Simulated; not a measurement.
# Zn3SnO: response at fixed volumes, part 2 of 2

Aim: for Zn3SnO, find the volume at zero pressure and see how it responds at chosen volumes.

DFT PBE+D3(BJ), scalar-relativistic, plane waves, PAW. This is a trial structure built by rule; it need not be a known or stable form of this composition.

### 6 Phonons at Γ at 1.000 V0

The input, input.yaml:

```yaml
crystal:
  lattice:
    - [4.2935, 0.0, 0.0]
    - [0.0, 4.2935, 0.0]
    - [0.0, 0.0, 4.2935]
  atoms:
    - { symbol: Sn, position: [0.0, 0.0, 0.0] }
    - { symbol: O, position: [0.5, 0.5, 0.5] }
    - { symbol: Zn, position: [0.5, 0.5, 0.0] }
    - { symbol: Zn, position: [0.5, 0.0, 0.5] }
    - { symbol: Zn, position: [0.0, 0.5, 0.5] }
basis:
  ecutwfc: 420
kpoints:
  mp_grid: { grid: [8, 8, 8] }
hamiltonian:
  xc: pbe
  dispersion: d3bj
scf:
  occupations: { method: fermi_dirac, width: 0.15 }
output:
  eigenvalues: true
phonons:
  method: dfpt
  eigenvectors: true
```

Started as:

```
$ dft run input.yaml --threads 2 --pin off --max-ram 7168MiB --backend cpu --events-out ev --progress --plain --runs-dir out
```

The log of the run:

```text
Warning: RAYON_NUM_THREADS=2 ignored (pool sized by the plan → 2); use --threads N
band count auto-derived: 35 (N_el = 56.0; filled up to band 28; 34 by the electrons, moments and atoms)
zone centre: on kpoints.mp_grid the ground state, and the responses unless they are solved on pairs of k-points, stand on 125 of the mesh's 512 k-points, reduced under 8 symmetry operations, with k and −k counted as one. Each operation leaves every solved displacement unchanged or reverses it
Engine: dft, x86_64-unknown-linux-gnu
Pseudopotentials: kind: paw
Pseudopotential: Sn, paw, valence charge 14, recommended cutoff 420 eV (normal), Sn.paw
Pseudopotential: O, paw, valence charge 6, recommended cutoff 420 eV (normal), O.paw
Pseudopotential: Zn, paw, valence charge 12, recommended cutoff 420 eV (normal), Zn.paw
Functional definition: PBE
  parameter kappa = 0.804
  parameter beta = 0.06672455060314922
  exchange = pbe_x(kappa = kappa, mu = beta*pi^2/3)
  correlation = pbe_c(beta = beta)
Crystal: 5 atoms, lattice volume = 79.147 Å³
Basis set: ecut = 420 eV, 1551 PW (Γ), exchange–correlation on 60×60×60 points (8 copies of the dense FFT grid, shifted against one another)
Bands: 35, of which v1, the nominal top of the filled ones, is band 28 counted from 1 (27 counted from 0)
Symmetry: 48 space group operations
k-points: 125 of 512 (irreducible under 8 space group operations)
Non-local potential: Sn, projectors of the file, l = 0: 2, l = 1: 2, l = 2: 2, l = 3: 2
Non-local potential: O, projectors of the file, l = 0: 2, l = 1: 2, l = 2: 1
Non-local potential: Zn, projectors of the file, l = 0: 2, l = 1: 2, l = 2: 3, l = 3: 1
PAW form: soft (Blöchl's): semilocal exchange-correlation on the pseudo side does not see the compensation charge
PAW one-centre angular grid: Sn, 590 points (default); XC on 64 Gauss nodes
PAW one-centre angular grid: O, 110 points (default); XC on 64 Gauss nodes
PAW one-centre angular grid: Zn, 590 points (default); XC on 64 Gauss nodes
Initial density: superposition of atomic densities (neutral atoms: chi_scale 0, normalization atom), corrected by the library's trained network
Initial wavefunctions: pseudopotential atomic-orbital guess
Functional: x = pbe(κ = 0.804, μ = 0.2195149727645171), c = pbe(β = 0.06672455060314922)
SCF iter   1: F=—  HF=-16548.559039 eV  |F-HF|=—  |Δ(HF+E_count)|=         —  Δρ=2.96e-3  dr2=1.72e-2  ethr=1.77e-3  ⟨swp⟩=6.9  Hψ=20443  notcnv=0
preconditioner: auto → Kerker (q_TF=auto, 2.575 Å⁻¹)  [metal: Δε(μ)=0.029 eV  Ē_g=13.500 eV  σ=0.150 eV  W_gap=0.05  n_scr=26 (ndim 8)  ℏωp=31.2 eV  f_vac=0.000  D(μ)=2.08/eV (n_scr^D=18)]
SCF iter   2: F=—  HF=-16548.556485 eV  |F-HF|=—  |Δ(HF+E_count)|=   2.55e-3  Δρ=2.12e-3  dr2=7.94e-3  ethr=3.06e-5  ⟨swp⟩=1.0  Hψ=5381  notcnv=0
SCF iter   3: F=—  HF=-16548.555469 eV  |F-HF|=—  |Δ(HF+E_count)|=   1.02e-3  Δρ=1.52e-3  dr2=2.46e-3  ethr=1.42e-5  ⟨swp⟩=2.0  Hψ=6893  notcnv=0
SCF iter   4: F=—  HF=-16548.554376 eV  |F-HF|=—  |Δ(HF+E_count)|=   1.09e-3  Δρ=4.69e-4  dr2=1.85e-4  ethr=4.40e-6  ⟨swp⟩=2.0  Hψ=7076  notcnv=0
SCF iter   5: F=—  HF=-16548.554343 eV  |F-HF|=—  |Δ(HF+E_count)|=   3.22e-5  Δρ=1.94e-4  dr2=3.29e-5  ethr=3.31e-7  ⟨swp⟩=2.1  Hψ=7812  notcnv=0
SCF iter   6: F=—  HF=-16548.554338 eV  |F-HF|=—  |Δ(HF+E_count)|=   5.30e-6  Δρ=5.94e-5  dr2=2.73e-6  ethr=5.87e-8  ⟨swp⟩=2.0  Hψ=7901  notcnv=0
SCF iter   7: F=—  HF=-16548.554337 eV  |F-HF|=—  |Δ(HF+E_count)|=   1.30e-6  Δρ=2.15e-5  dr2=2.55e-7  ethr=4.88e-9  ⟨swp⟩=2.0  Hψ=7790  notcnv=0
SCF iter   8: F=—  HF=-16548.554337 eV  |F-HF|=—  |Δ(HF+E_count)|=   1.88e-8  Δρ=4.77e-6  dr2=1.64e-8  ethr=4.56e-10  ⟨swp⟩=2.0  Hψ=7884  notcnv=0
SCF iter   9: F=—  HF=-16548.554337 eV  |F-HF|=—  |Δ(HF+E_count)|=   1.26e-9  Δρ=2.14e-6  dr2=4.40e-9  ethr=2.94e-11  ⟨swp⟩=2.0  Hψ=7900  notcnv=0
SCF iter  10: F=—  HF=-16548.554337 eV  |F-HF|=—  |Δ(HF+E_count)|=   1.63e-9  Δρ=3.66e-7  dr2=2.08e-10  ethr=7.86e-12  ⟨swp⟩=2.0  Hψ=7875  notcnv=0
SCF iter  11: F=-16548.554337 eV  HF=-16548.554337 eV  |F-HF|=3.64e-12  |Δ(HF+E_count)|=  6.91e-11  Δρ=8.84e-8  dr2=5.77e-12  ethr=1.00e-12  ⟨swp⟩=4.8  Hψ=23614  notcnv=0
SCF 1 converged in 11 iterations: F = -16548.554337 eV  dr2 = 5.77e-12
DFPT response loops at Γ: preconditioner auto → Kerker (q_TF=auto, 2.575 Å⁻¹) (partly filled bands, converged f_vac=0.000); β = 1.00, the filter's whole step (`scf.mixing.beta` (0.50) is not read by the response loops under this deck's `scf.mixing.preconditioner`; to damp them name `kerker` or `kerker_dos`, under which they read `scf.mixing.beta`, and type it under 1.00, their step now; both keys bind the ground state too); Broyden in place of MSR1
SCF converged after 11 iterations
Free energy (F): -16548.554337 eV
Harris-Foulkes:  -16548.554337 eV  (|F-HF|=3.64e-12)
Internal energy: -16548.403660 eV  (E = F + TS)
E sigma→0 (E₀):  -16548.478998 eV
Entropy (-TS):   -0.150677 eV (-30.135 meV/atom)
Fermi energy:    10.999900 eV
--- Per-component energies (eV) ---
  E_band       = 77.926047
  E_kinetic    = 754.652069
  E_local      = -5859.190688  (includes V_loc(G=0)·N_el)
  E_nonlocal   = 1863.326979
  E_hartree    = 2627.307066
  E_xc         = -865.846613
  E_vxc        = -343.643000  (∫ρ·V_xc dr)
  E_paw        = -9783.692873  (= ΣΔE_a)
  E_vpaw       = -1591.834883  (= ΣTr[D̂ρ^β])
  E_aug_tail   = 0.001273  (compensation charges beyond the density's cutoff)
  E_ewald      = -5283.302926
  E_disp       = -1.657947  (pairwise vdW)
  E_smearing   = -0.150677  (= −TS)
  E_closure    = -0.000000  (closes the sum)
  Σ components = -16548.554337   (vs F -16548.554337, Δ=0.00e0)
--- Band table (eV; the first three rows and the last of 125) ---
  k-point 0: bands = ["-10.1860", "-10.1860", "-10.1825", "-10.1825", "-10.1825", "-8.7742", "1.1022", "3.2384", "3.2384", "3.2384", "3.2963", "3.2963", "3.6169", "3.6169", "3.6169", "3.7890", "3.7890", "3.8416", "3.9681", "3.9681", "3.9681", "4.5315", "5.0362", "5.0362", "5.0362", "10.5625", "10.5625", "10.5625", "10.6545", "10.6545", "11.4365", "16.9787", "16.9787", "16.9787", "19.6192"]
  k-point 1: bands = ["-10.1857", "-10.1836", "-10.1830", "-10.1830", "-10.1824", "-8.7587", "1.1780", "3.2407", "3.2407", "3.2456", "3.2932", "3.3186", "3.5991", "3.5991", "3.6096", "3.6147", "3.7891", "3.8284", "3.8895", "3.8895", "3.9681", "4.2120", "5.1648", "5.1648", "5.3908", "9.1766", "10.6191", "10.6191", "10.7409", "11.2181", "12.8039", "16.1880", "16.4951", "16.4951", "18.9903"]
  k-point 2: bands = ["-10.1851", "-10.1842", "-10.1842", "-10.1822", "-10.1777", "-8.7206", "1.3734", "3.1631", "3.2507", "3.2507", "3.2645", "3.2908", "3.3786", "3.5379", "3.5379", "3.5906", "3.7618", "3.7618", "3.7832", "3.7968", "3.9682", "3.9741", "5.4316", "5.4316", "5.7169", "7.9465", "10.7638", "10.7638", "10.9958", "11.9810", "14.8198", "14.9053", "15.5931", "15.5931", "18.0095"]
  k-point 124: bands = ["-10.1932", "-10.1932", "-10.1932", "-10.1606", "-10.1606", "-8.4603", "2.2058", "2.2058", "2.2058", "2.4484", "3.4586", "3.4586", "3.4586", "3.5977", "3.5977", "3.5977", "3.6673", "3.6673", "3.8946", "3.8946", "3.8946", "5.8892", "5.8892", "5.8892", "5.8972", "7.2441", "7.2441", "7.2441", "12.2694", "12.2694", "12.2694", "14.2880", "21.1191", "21.1191", "21.1191"]
--- Phonons (Γ-DFPT): 4 representative perturbations + reference, on 125 of 512 k-points (Σ response iterations 12) ---
  k mesh reduced under 8 symmetry operations, with k and −k counted as one. Each operation leaves every solved displacement unchanged or reverses it
  ASR residual: 2.087e-4 → 0.000e0 eV/Å²; symmetrization residual: 4.997e-6 eV/Å²
  pairwise dispersion correction: d3bj (s6 = 1.0, s8 = 0.7875, a1 = 0.4289, a2_bohr = 4.4407), with the weights of each atom's references fixed at the reference crystal's, and the forces and stress that the weights' published response gives there kept as a pressure on the atom's counted neighbours (hamiltonian.dispersion)
  ASR residual per site (eV/Å²): 9.13e-5 2.09e-4 2.83e-5 2.83e-5 2.83e-5
  Γ frequencies (cm⁻¹): -130.54 -130.54 -130.54 -58.49 -58.49 -58.49 0.00 0.00 0.00 97.29 97.29 97.29 246.58 246.58 246.58
  non-analytic LO–TO correction: not included (Born effective charges unavailable; polar crystals: no LO–TO splitting at Γ)
```

Run time: 64 s. Hardware: 2 threads of Intel Xeon Platinum 8488C (Sapphire Rapids), shared host; peak memory 1.6 GiB.

The optical modes at Γ, the three translations left out (i: imaginary):

```
cm⁻¹    meV  modes
131i  16.2i      3
 58i   7.3i      3
  97   12.1      3
 247   30.6      3
```

Displacements in the most unstable mode (131i cm⁻¹), eigenvector over the root of the mass, scaled so that the longest move is 1. It is one member of a degenerate level, so its direction within the level is arbitrary.

```
atom      x      y      z
 Sn1   0.00   0.00   0.04
  O2  -0.03   0.04   1.00
 Zn3   0.01  -0.01   0.31
 Zn4   0.01   0.01  -0.31
 Zn5  -0.01  -0.01  -0.31
```

Displacements in the highest mode (247 cm⁻¹), eigenvector over the root of the mass, scaled so that the longest move is 1. It is one member of a degenerate level, so its direction within the level is arbitrary.

```
atom     x      y      z
 Sn1  0.00   0.07   0.00
  O2  0.00  -1.00  -0.03
 Zn3  0.00  -0.16   0.01
 Zn4  0.00   0.45   0.00
 Zn5  0.00  -0.16   0.00
```

### 7 Elastic constants at 1.000 V0

input.yaml, as its differences from that of step 6:

```diff
@@ -21,5 +21,8 @@
 output:
+  forces: true
+  stress: true
   eigenvalues: true
-phonons:
-  method: dfpt
-  eigenvectors: true
+elastic:
+  mode: relaxed_ion
+  amplitude: 0.005
+  stencil: two_point
```

Started as:

```
$ dft run input.yaml --threads 2 --pin off --max-ram 7168MiB --backend cpu --events-out ev --progress --plain --runs-dir out
```

The log of the run, cut to the lines that bear on the results:

```text
Warning: RAYON_NUM_THREADS=2 ignored (pool sized by the plan → 2); use --threads N
band count auto-derived: 36 (N_el = 56.0; filled up to band 28; 34 by the electrons, moments and atoms)
[...]
[... 5 set-up lines as earlier in the session ...]
[...]
Crystal: 5 atoms, lattice volume = 79.147 Å³
Basis set: ecut = 420 eV, 1551 PW (Γ), exchange–correlation on 60×60×60 points (8 copies of the dense FFT grid, shifted against one another)
Bands: 36, of which v1, the nominal top of the filled ones, is band 28 counted from 1 (27 counted from 0)
[... 1 set-up line as earlier in the session ...]
[...]
  moduli (Voigt/Reuss/Hill, GPa): K = 81.20/81.20/81.20   G = -19.54/-18.28/-18.91   E = -61.52   ν = 0.626
  mechanically stable: NO (min eigenvalue of sym C = -27.55 GPa)
  strain η (Voigt 11):  stress-route row diagonal C_11 = 62.83 GPa, energy-path curvature d²(F+E_count+ΔE)/dδ²/Ω₀ = 62.91 GPa
         δ    σ_11 (GPa)             F (eV)   n_scf  n_hpsi   n_pw
    -5.000e-3      -0.0100      -16548.5546676      12   65335   1568   relax 0 steps, max|allowed force component| 1.78e-28 eV/Å
     5.000e-3       0.6183      -16548.5531199      10   57295   1580   relax 0 steps, max|allowed force component| 5.07e-30 eV/Å
  strain η (Voigt 23):  stress-route row diagonal C_44 = -23.39 GPa, energy-path curvature d²(F+E_count+ΔE)/dδ²/Ω₀ = -23.32 GPa
         δ    σ_23 (GPa)             F (eV)   n_scf  n_hpsi   n_pw
    -5.000e-3       0.1169      -16548.5544259      10   80570   1568   relax 0 steps, max|allowed force component| 1.61e-28 eV/Å
     5.000e-3      -0.1169      -16548.5544259      10   78818   1568   relax 0 steps, max|allowed force component| 8.87e-29 eV/Å
```

Run time: 34 s. Hardware: 2 threads of Intel Xeon Platinum 8488C (Sapphire Rapids), shared host; peak memory 0.63 GiB.

The cell stands under -0.3 GPa, so these are stress–strain coefficients at that pressure.

### 8 Outcome

The summary covers parts 1 to 2.

| quantity | value |
| --- | --- |
| reference volume V0, last point of the coarse search | 15.83 Å³/atom at 0.4 GPa |
| pressure, gap at 1.000 V0 | -0.3 GPa, none (metal) |
| optical modes at Γ | 131i to 247 cm⁻¹ |
| C11, C12, C44 (relaxed-ion) | 63, 90, -23 GPa |
| step 5, run with mixing.algorithm msr1, mixing.beta 0.3, mixing.ndim 16 (against step 4) | 0.0 meV/atom |

The structure is unstable at the zone centre: 6 of 12 optical modes are imaginary (lowest 131i cm⁻¹). The relaxed-ion tensor has an eigenvalue of -27.6 GPa, so some strain lowers the energy: the cell is mechanically unstable. As the same cell has imaginary modes at Γ, these constants belong to a saddle point held by symmetry, not to a minimum. In a metal such response values depend on mesh and smearing, which were not converged here.
